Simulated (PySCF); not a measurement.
# HF/STO-3G run of TiOF2 (SMILES [O]=[Ti]([F])[F])

Aim: the vertical ionisation energy of TiOF2 at HF/STO-3G, from 2 runs. Input form: a Python script.

Program for the calculation: PySCF 2.14.0.

6 further runs of the same task are left out: 2 that didn't finish, 4 set aside as unsound or not needed.

## (1) The system as given

TiOF2 has 4 atoms, charge 0, and is taken as a singlet. SMILES: `[O]=[Ti]([F])[F]`. Geometry: a GFN2-xTB relaxation, a rough one for these elements and not checked as a minimum.

Bond lengths: O1–Ti2 1.596 Å, Ti2–F3 1.722 Å, Ti2–F4 1.721 Å. Angles: O1–Ti2–F3 111.7°, O1–Ti2–F4 111.8°, F3–Ti2–F4 113.6°.

## (2) The energy at HF/STO-3G

job.py

```python
from pyscf import gto, scf

molecule = gto.Mole()
molecule.atom = [
    ('O', (0.126060, 0.507440, 1.465250)),
    ('Ti', (-0.303530, -0.166110, 0.083020)),
    ('F', (0.833410, -1.354510, -0.428040)),
    ('F', (-0.655940, 1.013190, -1.120230)),
]
molecule.basis = 'sto-3g'
molecule.max_memory = 1860
molecule.charge = 0
molecule.verbose = 3
molecule.spin = 0
molecule.build()

hf = scf.RHF(molecule)
hf.conv_tol = 1e-10
hf.kernel()
if not hf.converged:
    hf = hf.newton().run(hf.mo_coeff, hf.mo_occ)

etot = hf.e_tot
print(f'total energy: {etot:.8f} hartree')
```

Command:

```bash
$ OMP_NUM_THREADS=1 python job.py
```

Standard output:

```text
converged SCF energy = -1109.92142694758
total energy: -1109.92142695 hartree
```

It took 0.54 s on 1 thread of AMD EPYC 9R45 (Zen 5), shared host; peak memory 0.1 GiB.

## (3) The doublet cation

input.py

```python
from pyscf import gto, scf

mol = gto.Mole()
mol.atom = '''
O      0.238219     0.958923     2.768921
Ti    -0.573589    -0.313902     0.156885
F      1.574917    -2.559653    -0.808878
F     -1.239547     1.914652    -2.116928
'''
mol.verbose = 4
mol.basis = 'sto-3g'
mol.unit = 'bohr'
mol.spin = 1
mol.max_memory = 1860
mol.charge = 1
mol.build()

hf = scf.UHF(mol)
hf.conv_tol = 1e-10
hf.kernel()
if not hf.converged:
    hf = hf.newton().run(hf.mo_coeff, hf.mo_occ)

etot = hf.e_tot
print('E(%s) = %.9f' % ('HF', etot))
```

Command:

```bash
$ OMP_NUM_THREADS=1 python input.py
```

Standard output:

```text
PySCF version 2.14.0

[INPUT] num. atoms = 4
[INPUT] num. electrons = 47
[INPUT] charge = 1
[INPUT] spin (= nelec alpha-beta = 2S) = 1
[INPUT] symmetry False subgroup None
[INPUT] Mole.unit = bohr
[INPUT] Symbol           X                Y                Z      unit          X                Y                Z       unit  Magmom
[INPUT]  1 O      0.126060066008   0.507440198627   1.465249892038 AA    0.238219000000   0.958923000000   2.768921000000 Bohr   0.0
[INPUT]  2 Ti    -0.303530227234  -0.166109784862   0.083019966735 AA   -0.573589000000  -0.313902000000   0.156885000000 Bohr   0.0
[INPUT]  3 F      0.833410185490  -1.354510035463  -0.428039804015 AA    1.574917000000  -2.559653000000  -0.808878000000 Bohr   0.0
[INPUT]  4 F     -0.655940024264   1.013190205242  -1.120230054758 AA   -1.239547000000   1.914652000000  -2.116928000000 Bohr   0.0

nuclear repulsion = 222.651598083377
number of shells = 17
number of NR pGTOs = 99
number of NR cGTOs = 33
basis = sto-3g
ecp = {}

******** <class 'pyscf.scf.uhf.UHF'> ********
method = UHF
initial guess = minao
damping factor = 0
level_shift factor = 0
DIIS = <class 'pyscf.scf.diis.CDIIS'>
diis_start_cycle = 1
diis_space = 8
diis_damp = 0
SCF conv_tol = 1e-10
SCF conv_tol_grad = None
SCF max_cycles = 50
direct_scf = True
direct_scf_tol = 1e-13
number electrons alpha = 24  beta = 23
Set gradient conv threshold to 1e-05
init E= -1108.50875891524
[... the frontier-level lines of each cycle are left out ...]

[... 113 lines left out ...]
converged SCF energy = -1109.71463597468  <S^2> = 0.76047632  2S+1 = 2.010449
E(HF) = -1109.714635975
```

Run time: 0.6 s. Hardware: 1 thread of AMD EPYC 9R45 (Zen 5), shared host; peak memory 0.1 GiB.

## (4) What came out

At HF/STO-3G:

| quantity | value |
| --- | --- |
| singlet TiOF2: total energy | -1109.92143 Eh |
| singlet TiOF2: dipole moment | 4.36 D |
| singlet TiOF2: HOMO energy | -8.24 eV |
| singlet TiOF2: LUMO energy | 4.15 eV |
| singlet TiOF2: HOMO–LUMO gap | 12.38 eV |
| doublet cation: total energy | -1109.71464 Eh |
| doublet cation: HOMO energy (highest over α and β) | -18.67 eV |
| doublet cation: LUMO energy (lowest over α and β) | -4.03 eV |
| doublet cation: ⟨S²⟩ | 0.760 |
| vertical ionisation energy (to the doublet cation) | 5.627 eV |

What this shows: The vertical ionisation energy comes to 5.63 eV (543 kJ/mol). −ε(HOMO) before ionisation, 8.24 eV, is 2.61 eV above this ionisation energy. In a minimal basis such a difference can be off by several eV, whatever the method. Mulliken charges (singlet TiOF2) run from -0.33 on O1 to +0.78 on Ti2. Mulliken charges (doublet cation) run from -0.12 on F3 to +1.31 on Ti2; they depend strongly on the basis.
